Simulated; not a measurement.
# PPd3: a trial structure relaxed, part 2 of 2

Aim: relax PPd3 from this start, BiF3 (D0_3) type (Fm-3m, No. 225), and see where it ends.

DFT PBE, scalar-relativistic, plane waves, PAW. The steps go on from the part before.

## Step 4: Relaxing cell and atoms (candidate A)

Input file input.yaml:

```yaml
crystal:
  lattice:
    - [0.0, 3.0950844025, 3.0950844025]
    - [3.0950844025, 0.0, 3.0950844025]
    - [3.0950844025, 3.0950844025, 0.0]
  atoms:
    - { symbol: P, position: [0.0, 0.0, 0.0] }
    - { symbol: Pd, position: [0.5, 0.5, 0.5] }
    - { symbol: Pd, position: [0.25, 0.25, 0.25] }
    - { symbol: Pd, position: [0.75, 0.75, 0.75] }
basis:
  ecutwfc: 420
kpoints:
  mp_grid: { grid: [14, 14, 14] }
hamiltonian:
  xc: pbe
scf:
  occupations: { method: gaussian, width: 0.1 }
output:
  forces: true
  stress: true
  eigenvalues: true
relax:
  adjacent_minimum: "off"
  f_tol: 0.01
  max_steps: 80
  cell: { stress_tol: 0.05 }
```

The run is started by

```bash
> dft run input.yaml --threads 1 --pin off --max-ram 2560MiB --backend cpu --events-out ev --progress --plain --runs-dir out
```

Log:

```text
Warning: RAYON_NUM_THREADS=1 ignored (pool sized by the plan → 1); use --threads N
Engine: dft, x86_64-unknown-linux-gnu
Pseudopotentials: kind: paw
Pseudopotential: P, paw, valence charge 5, recommended cutoff 420 eV (normal), P.paw
Pseudopotential: Pd, paw, valence charge 18, recommended cutoff 420 eV (normal), Pd.paw
Functional definition: PBE
  parameter kappa = 0.804
  parameter beta = 0.06672455060314922
  exchange = pbe_x(kappa = kappa, mu = beta*pi^2/3)
  correlation = pbe_c(beta = beta)
Crystal: 4 atoms, lattice volume = 59.299 Å³
Basis set: ecut = 420 eV, 1139 PW (Γ), exchange–correlation on 60×60×60 points (8 copies of the dense FFT grid, shifted against one another)
Bands: 36, of which v1, the nominal top of the filled ones, is band 30 counted from 1 (29 counted from 0)
Symmetry: 48 space group operations
Space group: Fm-3m (ITA 225), of the structure as read, at distance tolerance 3.9e-5 Å
k-points: 104 of 2744
Non-local potential: P, projectors of the file, l = 0: 2, l = 1: 2, l = 2: 2
Non-local potential: Pd, projectors of the file, l = 0: 2, l = 1: 2, l = 2: 2, l = 3: 1
PAW form: soft (Blöchl's): semilocal exchange-correlation on the pseudo side does not see the compensation charge
PAW one-centre angular grid: P, 110 points (default); XC on 64 Gauss nodes
PAW one-centre angular grid: Pd, 590 points (default); XC on 64 Gauss nodes
Initial density: superposition of atomic densities (neutral atoms: chi_scale 0, normalization atom), corrected by the library's trained network
Initial wavefunctions: pseudopotential atomic-orbital guess
Functional: x = pbe(κ = 0.804, μ = 0.2195149727645171), c = pbe(β = 0.06672455060314922)
SCF iter   1: F=—  HF=-21674.679113 eV  |F-HF|=—  |Δ(HF+E_count)|=         —  Δρ=3.22e-3  dr2=3.29e-3  ethr=1.77e-3  ⟨swp⟩=5.9  Hψ=15300  notcnv=0  defer=2
preconditioner: auto → Kerker (q_TF=auto, 2.726 Å⁻¹)  [metal: Δε(μ)=0.026 eV  Ē_g=7.812 eV  σ=0.100 eV  W_gap=0.14  n_scr=14 (ndim 8)  ℏωp=28.5 eV  f_vac=0.000  D(μ)=3.05/eV (n_scr^D=26)]
SCF iter   2: F=—  HF=-21674.679631 eV  |F-HF|=—  |Δ(HF+E_count)|=   5.18e-4  Δρ=1.64e-3  dr2=7.16e-4  ethr=5.57e-6  ⟨swp⟩=2.2  Hψ=6198  notcnv=0  defer=7
SCF iter   3: F=—  HF=-21674.679882 eV  |F-HF|=—  |Δ(HF+E_count)|=   2.51e-4  Δρ=3.05e-4  dr2=4.85e-5  ethr=1.21e-6  ⟨swp⟩=2.0  Hψ=5014  notcnv=0  defer=7
SCF iter   4: F=—  HF=-21674.679891 eV  |F-HF|=—  |Δ(HF+E_count)|=   9.11e-6  Δρ=8.85e-5  dr2=6.84e-6  ethr=8.21e-8  ⟨swp⟩=2.4  Hψ=5427  notcnv=0  defer=7
SCF iter   5: F=—  HF=-21674.679890 eV  |F-HF|=—  |Δ(HF+E_count)|=   7.15e-7  Δρ=2.07e-5  dr2=3.80e-7  ethr=1.16e-8  ⟨swp⟩=2.3  Hψ=5541  notcnv=0  defer=7
SCF iter   6: F=-21674.679890 eV  HF=-21674.679890 eV  |F-HF|=7.78e-9  |Δ(HF+E_count)|=   4.43e-8  Δρ=5.98e-6  dr2=1.68e-8  ethr=1.69e-10  ⟨swp⟩=7.8  Hψ=14743  notcnv=0
SCF 1 converged in 6 iterations: F = -21674.679890 eV  dr2 = 1.68e-8
relax step   1: F+E_penalty+E_count = -21674.67989030 eV  Δ(F+E_penalty+E_count) = +0.000e0 eV  max|allowed force component| = 4.857e-17 eV/Å  Δτ_max = 0.0000 Å  P = -0.517 GPa  Ω = 59.299 Å³  (6 SCF iters, dr2 threshold 1.00e-7 eV, accepted)
Crystal: 4 atoms, lattice volume = 59.006 Å³
Initial density: handed on by an earlier stage of this run
Initial wavefunctions: those handed on with the density
iter 1 solved again at ethr=6.14e-7 eV; its pass at ethr=3.10e-3 eV (dr2=3.62e-4 eV) is discarded
SCF iter   1: F=—  HF=-21674.680312 eV  |F-HF|=—  |Δ(HF+E_count)|=         —  Δρ=6.48e-4  dr2=4.25e-4  ethr=6.14e-7  ⟨swp⟩=2.2  Hψ=16145  notcnv=0
preconditioner: auto → Kerker (q_TF=auto, 2.728 Å⁻¹)  [metal: Δε(μ)=0.007 eV  Ē_g=7.846 eV  σ=0.100 eV  W_gap=0.04  n_scr=14 (ndim 8)  ℏωp=28.6 eV  f_vac=0.000  D(μ)=3.04/eV (n_scr^D=26)]
SCF iter   2: F=—  HF=-21674.680255 eV  |F-HF|=—  |Δ(HF+E_count)|=   5.70e-5  Δρ=3.57e-4  dr2=1.38e-4  ethr=6.14e-7  ⟨swp⟩=1.0  Hψ=3744  notcnv=0
SCF iter   3: F=—  HF=-21674.680227 eV  |F-HF|=—  |Δ(HF+E_count)|=   2.78e-5  Δρ=7.39e-5  dr2=6.39e-6  ethr=2.34e-7  ⟨swp⟩=1.0  Hψ=3745  notcnv=0
iter 4 did not close the SCF: its close was put off for the readings that it lacked (scf_convergence_deferred on its scf_iter line)
SCF iter   4: F=-21674.680226 eV  HF=-21674.680226 eV  |F-HF|=3.31e-8  |Δ(HF+E_count)|=   1.27e-6  Δρ=2.03e-5  dr2=1.49e-7  ethr=1.08e-8  ⟨swp⟩=2.0  Hψ=4424  notcnv=0
iter 5 did not close the SCF: its close was put off for the readings that it lacked (scf_convergence_deferred on its scf_iter line)
SCF iter   5: F=-21674.680226 eV  HF=-21674.680226 eV  |F-HF|=7.57e-10  |Δ(HF+E_count)|=   9.98e-9  Δρ=3.21e-6  dr2=4.22e-9  ethr=2.53e-10  ⟨swp⟩=2.1  Hψ=5215  notcnv=0
SCF iter   6: F=-21674.680226 eV  HF=-21674.680226 eV  |F-HF|=1.53e-10  |Δ(HF+E_count)|=  7.49e-10  Δρ=9.11e-7  dr2=3.25e-10  ethr=7.16e-12  ⟨swp⟩=1.8  Hψ=11353  notcnv=0
SCF 2 converged in 6 iterations: F = -21674.680226 eV  dr2 = 3.25e-10
relax step   2: F+E_penalty+E_count = -21674.68022619 eV  Δ(F+E_penalty+E_count) = -3.359e-4 eV  max|allowed force component| = 1.527e-16 eV/Å  Δτ_max = 0.0000 Å  P = +0.267 GPa  Ω = 59.006 Å³  energy of the carried Pulay correction = +1.039e-4 eV  (6 SCF iters, dr2 threshold 4.00e-7 eV, accepted)
Crystal: 4 atoms, lattice volume = 59.106 Å³
iter 1 solved again at ethr=6.91e-8 eV; its pass at ethr=3.10e-3 eV (dr2=4.08e-5 eV) is discarded
SCF iter   1: F=—  HF=-21674.680282 eV  |F-HF|=—  |Δ(HF+E_count)|=         —  Δρ=2.19e-4  dr2=4.90e-5  ethr=6.91e-8  ⟨swp⟩=2.3  Hψ=16038  notcnv=0
preconditioner: auto → Kerker (q_TF=auto, 2.727 Å⁻¹)  [metal: Δε(μ)=0.006 eV  Ē_g=7.839 eV  σ=0.100 eV  W_gap=0.03  n_scr=14 (ndim 8)  ℏωp=28.6 eV  f_vac=0.000  D(μ)=3.05/eV (n_scr^D=26)]
SCF iter   2: F=—  HF=-21674.680276 eV  |F-HF|=—  |Δ(HF+E_count)|=   5.55e-6  Δρ=1.21e-4  dr2=1.60e-5  ethr=6.91e-8  ⟨swp⟩=1.0  Hψ=3744  notcnv=0
SCF iter   3: F=—  HF=-21674.680273 eV  |F-HF|=—  |Δ(HF+E_count)|=   3.33e-6  Δρ=2.50e-5  dr2=7.33e-7  ethr=2.71e-8  ⟨swp⟩=1.0  Hψ=3745  notcnv=0
iter 4 did not close the SCF: its close was put off for the readings that it lacked (scf_convergence_deferred on its scf_iter line)
SCF iter   4: F=-21674.680273 eV  HF=-21674.680273 eV  |F-HF|=3.79e-9  |Δ(HF+E_count)|=   1.46e-7  Δρ=6.88e-6  dr2=1.72e-8  ethr=1.24e-9  ⟨swp⟩=2.0  Hψ=4441  notcnv=0
iter 5 did not close the SCF: its close was put off for the readings that it lacked (scf_convergence_deferred on its scf_iter line)
SCF iter   5: F=-21674.680273 eV  HF=-21674.680273 eV  |F-HF|=8.73e-11  |Δ(HF+E_count)|=   1.19e-9  Δρ=1.09e-6  dr2=4.90e-10  ethr=2.92e-11  ⟨swp⟩=2.1  Hψ=5235  notcnv=0
SCF iter   6: F=-21674.680273 eV  HF=-21674.680273 eV  |F-HF|=1.09e-11  |Δ(HF+E_count)|=  8.00e-11  Δρ=3.10e-7  dr2=3.77e-11  ethr=1.00e-12  ⟨swp⟩=1.6  Hψ=10832  notcnv=0
SCF 3 converged in 6 iterations: F = -21674.680273 eV  dr2 = 3.77e-11
relax step   3: F+E_penalty+E_count = -21674.68027280 eV  Δ(F+E_penalty+E_count) = -4.661e-5 eV  max|allowed force component| = 2.683e-16 eV/Å  Δτ_max = 0.0000 Å  P = -0.002 GPa  Ω = 59.106 Å³  energy of the carried Pulay correction = +6.857e-5 eV  (6 SCF iters, dr2 threshold 1.78e-7 eV, accepted)
Initial wavefunctions: pseudopotential atomic-orbital guess (no wavefunctions were taken with the density)
iter 1 solved again at ethr=5.44e-8 eV; its pass at ethr=3.10e-3 eV (dr2=3.21e-5 eV) is discarded
SCF iter   1: F=—  HF=-21674.680201 eV  |F-HF|=—  |Δ(HF+E_count)|=         —  Δρ=7.25e-6  dr2=5.74e-9  ethr=5.44e-8  ⟨swp⟩=3.4  Hψ=24468  notcnv=0
eigensolver tolerance schedule: the retry pair's looser diagonalisation over-reported the residual by 5590.80 of it (diagonalisation noise at 0.11 of the residual, at the tolerance the schedule requests for it); recorded, not acted on — ethr = c·dr2/N_el stays at c = 1.0e-1
preconditioner: auto → Kerker (q_TF=auto, 2.727 Å⁻¹)  [metal: Δε(μ)=0.024 eV  Ē_g=7.840 eV  σ=0.100 eV  W_gap=0.14  n_scr=14 (ndim 8)  ℏωp=28.6 eV  f_vac=0.000  D(μ)=3.05/eV (n_scr^D=26)]
SCF iter   2: F=—  HF=-21674.680204 eV  |F-HF|=—  |Δ(HF+E_count)|=   2.25e-6  Δρ=3.75e-6  dr2=1.53e-9  ethr=9.74e-12  ⟨swp⟩=2.6  Hψ=7172  notcnv=0
SCF iter   3: F=—  HF=-21674.680204 eV  |F-HF|=—  |Δ(HF+E_count)|=  6.40e-10  Δρ=7.77e-7  dr2=7.92e-11  ethr=2.60e-12  ⟨swp⟩=2.0  Hψ=6819  notcnv=0
iter 4 did not close the SCF: its close was put off for the readings that it lacked (scf_convergence_deferred on its scf_iter line)
SCF iter   4: F=-21674.680204 eV  HF=-21674.680204 eV  |F-HF|=3.64e-12  |Δ(HF+E_count)|=  4.37e-11  Δρ=6.37e-8  dr2=6.01e-13  ethr=1.00e-12  ⟨swp⟩=1.0  Hψ=3744  notcnv=0
iter 5 did not close the SCF: its close was put off for the readings that it lacked (scf_convergence_deferred on its scf_iter line)
SCF iter   5: F=-21674.680204 eV  HF=-21674.680204 eV  |F-HF|=0.00e0  |Δ(HF+E_count)|=    0.00e0  Δρ=1.64e-8  dr2=1.39e-13  ethr=1.00e-12  ⟨swp⟩=1.0  Hψ=3744  notcnv=0
iter 6 did not close the SCF: its close was put off for the readings that it lacked (scf_convergence_deferred on its scf_iter line)
SCF iter   6: F=-21674.680204 eV  HF=-21674.680204 eV  |F-HF|=0.00e0  |Δ(HF+E_count)|=    0.00e0  Δρ=3.03e-9  dr2=1.11e-14  ethr=1.00e-12  ⟨swp⟩=1.0  Hψ=3744  notcnv=0
iter 7 did not close the SCF: its close was put off for the readings that it lacked (scf_convergence_deferred on its scf_iter line)
SCF iter   7: F=-21674.680204 eV  HF=-21674.680204 eV  |F-HF|=0.00e0  |Δ(HF+E_count)|=    0.00e0  Δρ=7.02e-10  dr2=4.80e-16  ethr=1.00e-12  ⟨swp⟩=1.0  Hψ=3744  notcnv=0
SCF iter   8: F=-21674.680204 eV  HF=-21674.680204 eV  |F-HF|=3.64e-12  |Δ(HF+E_count)|=  3.64e-12  Δρ=1.13e-10  dr2=5.82e-18  ethr=1.00e-12  ⟨swp⟩=2.0  Hψ=9446  notcnv=0
SCF 4 converged in 8 iterations: F = -21674.680204 eV  dr2 = 5.82e-18
relax step   4: F+E_penalty+E_count = -21674.68020353 eV  Δ(F+E_penalty+E_count) = +6.927e-5 eV  max|allowed force component| = 2.776e-16 eV/Å  Δτ_max = 0.0000 Å  P = -0.000 GPa  Ω = 59.106 Å³  stress off target by 2.65e-4 GPa  SCF on the basis re-selected at this cell (its energy is not comparable with the rows above)  (8 SCF iters)
basis re-selected at this cell: Δ(F+E_penalty+E_count) = +6.927e-5 eV, ΔP = +0.002 GPa vs the last step (what re-selecting the basis moved, of the pressure what is left beyond the Pulay correction that the steps carried, after the strain that the cell walked since its last selection, with what the two solves' SCF thresholds leave and, on support functions, any second-order correction that the steps lacked; it is no measure of the basis error at this ecutwfc). This SCF's stress stands 2.65e-4 GPa from its target on what of the cell is left free (relax.cell.stress_tol is 5.00e-2 GPa) and its largest allowed force component is 2.78e-16 eV/Å (relax.f_tol is 1.00e-2 eV/Å): within both
SCF converged after 8 iterations
Free energy (F): -21674.680204 eV
Harris-Foulkes:  -21674.680204 eV  (|F-HF|=3.64e-12)
Internal energy: -21674.664959 eV  (E = F + TS)
E sigma→0 (E₀):  -21674.672581 eV
Entropy (-TS):   -0.015244 eV (-3.811 meV/atom)
Fermi energy:    17.789191 eV
--- Per-component energies (eV) ---
  E_band       = -473.284609
  E_kinetic    = 1612.949381
  E_local      = -6252.293917  (includes V_loc(G=0)·N_el)
  E_nonlocal   = 686.298019
  E_hartree    = 2587.027307
  E_xc         = -567.479319
  E_vxc        = -695.806722  (∫ρ·V_xc dr)
  E_paw        = -11821.787818  (= ΣΔE_a)
  E_vpaw       = -998.486579  (= ΣTr[D̂ρ^β])
  E_aug_tail   = 0.000596  (compensation charges beyond the density's cutoff)
  E_ewald      = -7919.379207
  E_smearing   = -0.015244  (= −TS)
  E_closure    = 0.000000  (closes the sum)
  Σ components = -21674.680204   (vs F -21674.680204, Δ=0.00e0)
--- Forces (eV/Å), atoms counted from 1 ---
  atom   1  P     -0.00000000     0.00000000    -0.00000000
  atom   2  Pd     0.00000000    -0.00000000    -0.00000000
  atom   3  Pd    -0.00000000    -0.00000000    -0.00000000
  atom   4  Pd     0.00000000     0.00000000     0.00000000
  max |Σ_I F_I| component: 3.70e-17 eV/Å
--- Stress (GPa, compression-positive) ---
       -0.000265       0.000000       0.000000
        0.000000      -0.000265       0.000000
        0.000000       0.000000      -0.000265
  P = ⅓ Tr σ = -0.0003 GPa (-0.003 kbar)
--- Band table (eV; the first three rows and the last of 104) ---
  k-point 0: bands = ["-66.5676", "-66.5538", "-66.1270", "-32.3326", "-32.3326", "-32.3326", "-32.3116", "-32.3116", "-32.3116", "-31.8683", "-31.8683", "-31.8683", "5.8652", "12.4677", "12.4677", "12.4677", "12.8922", "12.8922", "14.3912", "14.3912", "14.3912", "16.3548", "16.3548", "16.3548", "16.6516", "16.7418", "16.7418", "16.7813", "16.7813", "19.3597", "19.3597", "19.3597", "23.6936", "23.6936", "23.6936", "26.3113"]
  k-point 1: bands = ["-66.5673", "-66.5539", "-66.1271", "-32.3366", "-32.3334", "-32.3334", "-32.3113", "-32.3113", "-32.3071", "-31.8690", "-31.8679", "-31.8679", "5.9050", "12.3953", "12.4288", "12.4288", "12.9848", "12.9848", "14.3813", "14.3813", "14.4118", "16.1703", "16.2550", "16.2550", "16.7672", "16.7672", "16.7755", "16.7826", "16.7826", "19.3850", "19.3850", "19.4847", "23.1962", "23.6665", "23.6665", "26.5096"]
  k-point 2: bands = ["-66.5666", "-66.5543", "-66.1275", "-32.3425", "-32.3355", "-32.3355", "-32.3105", "-32.3105", "-32.2998", "-31.8707", "-31.8666", "-31.8666", "6.0193", "12.2260", "12.3738", "12.3738", "13.1926", "13.1926", "14.3564", "14.3564", "14.4098", "15.7729", "16.0360", "16.0360", "16.7342", "16.7342", "16.8286", "16.8286", "17.1313", "19.4512", "19.4512", "19.6624", "22.3421", "23.5731", "23.5731", "26.6074"]
  k-point 103: bands = ["-66.5595", "-66.5587", "-66.1303", "-32.3871", "-32.3454", "-32.3412", "-32.3220", "-32.2758", "-32.2746", "-31.8772", "-31.8667", "-31.8509", "6.9303", "11.9909", "12.2485", "13.1660", "13.6254", "14.0119", "14.1179", "14.2842", "14.5486", "14.7684", "15.2174", "15.4489", "16.1438", "16.4111", "16.4432", "16.5587", "17.1107", "17.1578", "17.4455", "21.9113", "23.2053", "23.6380", "24.0794", "27.0375"]
--- Relaxed structure (3 steps of the walk, 3 accepted, 1 SCFs on fresh bases) ---
  F+E_penalty+E_count = -21674.68020353 eV   max|allowed force component| = 2.776e-16 eV/Å   (the final SCF, on the basis selected at the relaxed cell)
  cell:  # Å, volume = 59.1057 Å³
    - [6.369215041119488e-35, 3.091717263086059, 3.091717263086059]
    - [3.091717263086059, 2.6750703172701844e-34, 3.091717263086059]
    - [3.091717263086059, 3.091717263086059, 1.6559959106910668e-34]
  atoms:
    - { symbol: P, position: [1.4386595070939508e-35, -1.5743725475378717e-35, 1.2811716131459696e-36] }
    - { symbol: Pd, position: [0.49999999999999994, 0.49999999999999994, 0.49999999999999994] }
    - { symbol: Pd, position: [0.24999999999999997, 0.24999999999999997, 0.24999999999999997] }
    - { symbol: Pd, position: [0.75, 0.75, 0.75] }
```

Run time: 31 s. Hardware: 1 thread of Intel Xeon 6975P-C (Granite Rapids), shared host; peak memory 0.47 GiB.

Relaxation path:

```csv
step,E - E(step 1) (eV/cell),largest force component (eV/Å),pressure (GPa),volume (Å³)
1,0.0000,0.0000,-0.52,59.30
2,-0.0003,0.0000,0.27,59.01
3,-0.0004,0.0000,0.00,59.11
4,-0.0003,0.0000,0.00,59.11
```

Step 1 is the start. Step 4 repeats the geometry before it on a plane-wave basis chosen anew for that cell, so its energy need not be comparable with the rows above.

Lengths and angles in the start's conventional setting:

|  | before | after | change |
| --- | --- | --- | --- |
| a (Å) | 6.190 | 6.183 | -0.1 % |
| b (Å) | 6.190 | 6.183 | -0.1 % |
| c (Å) | 6.190 | 6.183 | -0.1 % |
| volume (Å³/atom) | 14.82 | 14.78 | -0.3 % |
| shortest distance (Å) | 2.680 | 2.678 | -0.1 % |
| space group (0.01 Å) | Fm-3m | Fm-3m | same |

Forces and stress were held to the start's 48 operations: a distortion of lower symmetry was not tested.

## Step 5: Changed: mp_grid.grid [18, 18, 18], dispersion d3bj

Input file input.yaml:

```yaml
crystal:
  lattice:
    - [0.0, 3.0917172631, 3.0917172631]
    - [3.0917172631, 0.0, 3.0917172631]
    - [3.0917172631, 3.0917172631, 0.0]
  atoms:
    - { symbol: P, position: [0.0, 0.0, 0.0] }
    - { symbol: Pd, position: [0.5, 0.5, 0.5] }
    - { symbol: Pd, position: [0.25, 0.25, 0.25] }
    - { symbol: Pd, position: [0.75, 0.75, 0.75] }
basis:
  ecutwfc: 420
kpoints:
  mp_grid: { grid: [18, 18, 18] }
hamiltonian:
  xc: pbe
  dispersion: d3bj
scf:
  occupations: { method: gaussian, width: 0.1 }
output:
  forces: true
  eigenvalues: true
  stress: true
```

The run is started by

```bash
> dft run input.yaml --threads 1 --pin off --max-ram 2560MiB --backend cpu --events-out ev --progress --plain --runs-dir out
```

Log, shortened:

```text
Warning: RAYON_NUM_THREADS=1 ignored (pool sized by the plan → 1); use --threads N
[...]
[... 4 set-up lines as earlier in the session ...]
[...]
Crystal: 4 atoms, lattice volume = 59.106 Å³
Basis set: ecut = 420 eV, 1139 PW (Γ), exchange–correlation on 60×60×60 points (8 copies of the dense FFT grid, shifted against one another)
Bands: 36, of which v1, the nominal top of the filled ones, is band 30 counted from 1 (29 counted from 0)
[... 2 set-up lines as earlier in the session ...]
k-points: 195 of 5832
[...]
SCF iter   1: F=—  HF=-21677.136942 eV  |F-HF|=—  |Δ(HF+E_count)|=         —  Δρ=3.12e-3  dr2=3.11e-3  ethr=1.77e-3  ⟨swp⟩=5.9  Hψ=28850  notcnv=0  defer=3
[...]
SCF iter   6: F=-21677.137714 eV  HF=-21677.137714 eV  |F-HF|=7.35e-9  |Δ(HF+E_count)|=   4.03e-8  Δρ=5.99e-6  dr2=1.66e-8  ethr=1.69e-10  ⟨swp⟩=7.7  Hψ=27509  notcnv=0
[...]
SCF converged after 6 iterations
Free energy (F): -21677.137714 eV
[...]
E sigma→0 (E₀):  -21677.130585 eV
Entropy (-TS):   -0.014257 eV (-3.564 meV/atom)
Fermi energy:    17.808164 eV
[...]
--- Forces (eV/Å), atoms counted from 1 ---
  atom   1  P     -0.00000000     0.00000000     0.00000000
  atom   2  Pd     0.00000000    -0.00000000    -0.00000000
  atom   3  Pd     0.00000000     0.00000000    -0.00000000
  atom   4  Pd     0.00000000    -0.00000000     0.00000000
[...]
--- Stress (GPa, compression-positive) ---
       -6.841511       0.000000       0.000000
        0.000000      -6.841511       0.000000
        0.000000       0.000000      -6.841511
  P = ⅓ Tr σ = -6.8415 GPa (-68.415 kbar)
--- Band table (eV; the first three rows and the last of 195) ---
[...]
```

It took 11 s on 1 thread of Intel Xeon 6975P-C (Granite Rapids), shared host; peak memory 0.56 GiB.

```
    run     ending                                     energy change  pressure (GPa)  gap (eV)  force (eV/Å)  cycles  time
 step 4  converged                                                 0             0.0      0.00          0.00       -  31 s
variant  converged  -614.4 meV/atom (offset of the dispersion model)            -6.8      0.00          0.00       6  11 s
```

Changing the k-point mesh and dispersion term moves the energy by -614.4 meV/atom, and the pressure goes from 0.0 to -6.8 GPa.

## Step 6: What came out

This closing draws on all 2 parts.

Formation energies count from the elements, computed with the same settings in runs not shown here.

Rows marked E are candidates relaxed earlier by the same steps.

| candidate | start | space group at the end | atoms | volume (Å³/atom) | energy above the lowest (meV/atom) | gap on the mesh (eV) | formation energy (eV/atom) |
| --- | --- | --- | --- | --- | --- | --- | --- |
| A | BiF3 (D0_3) type (Fm-3m, No. 225) | Fm-3m | 4 | 14.78 | 0.0 | 0.00 | -0.111 |
| E1 | ReO3 type (Pm-3m, No. 221) | Pm-3m | 4 | 22.63 | 220.4 | 0.00 | +0.109 |

What this shows: The lowest is A, in Fm-3m; E1 follows 220 meV/atom higher. The ranking holds among these candidates alone. With -0.11 eV/atom the lowest lies under the elements, which doesn't yet make it stable against other compounds of them.
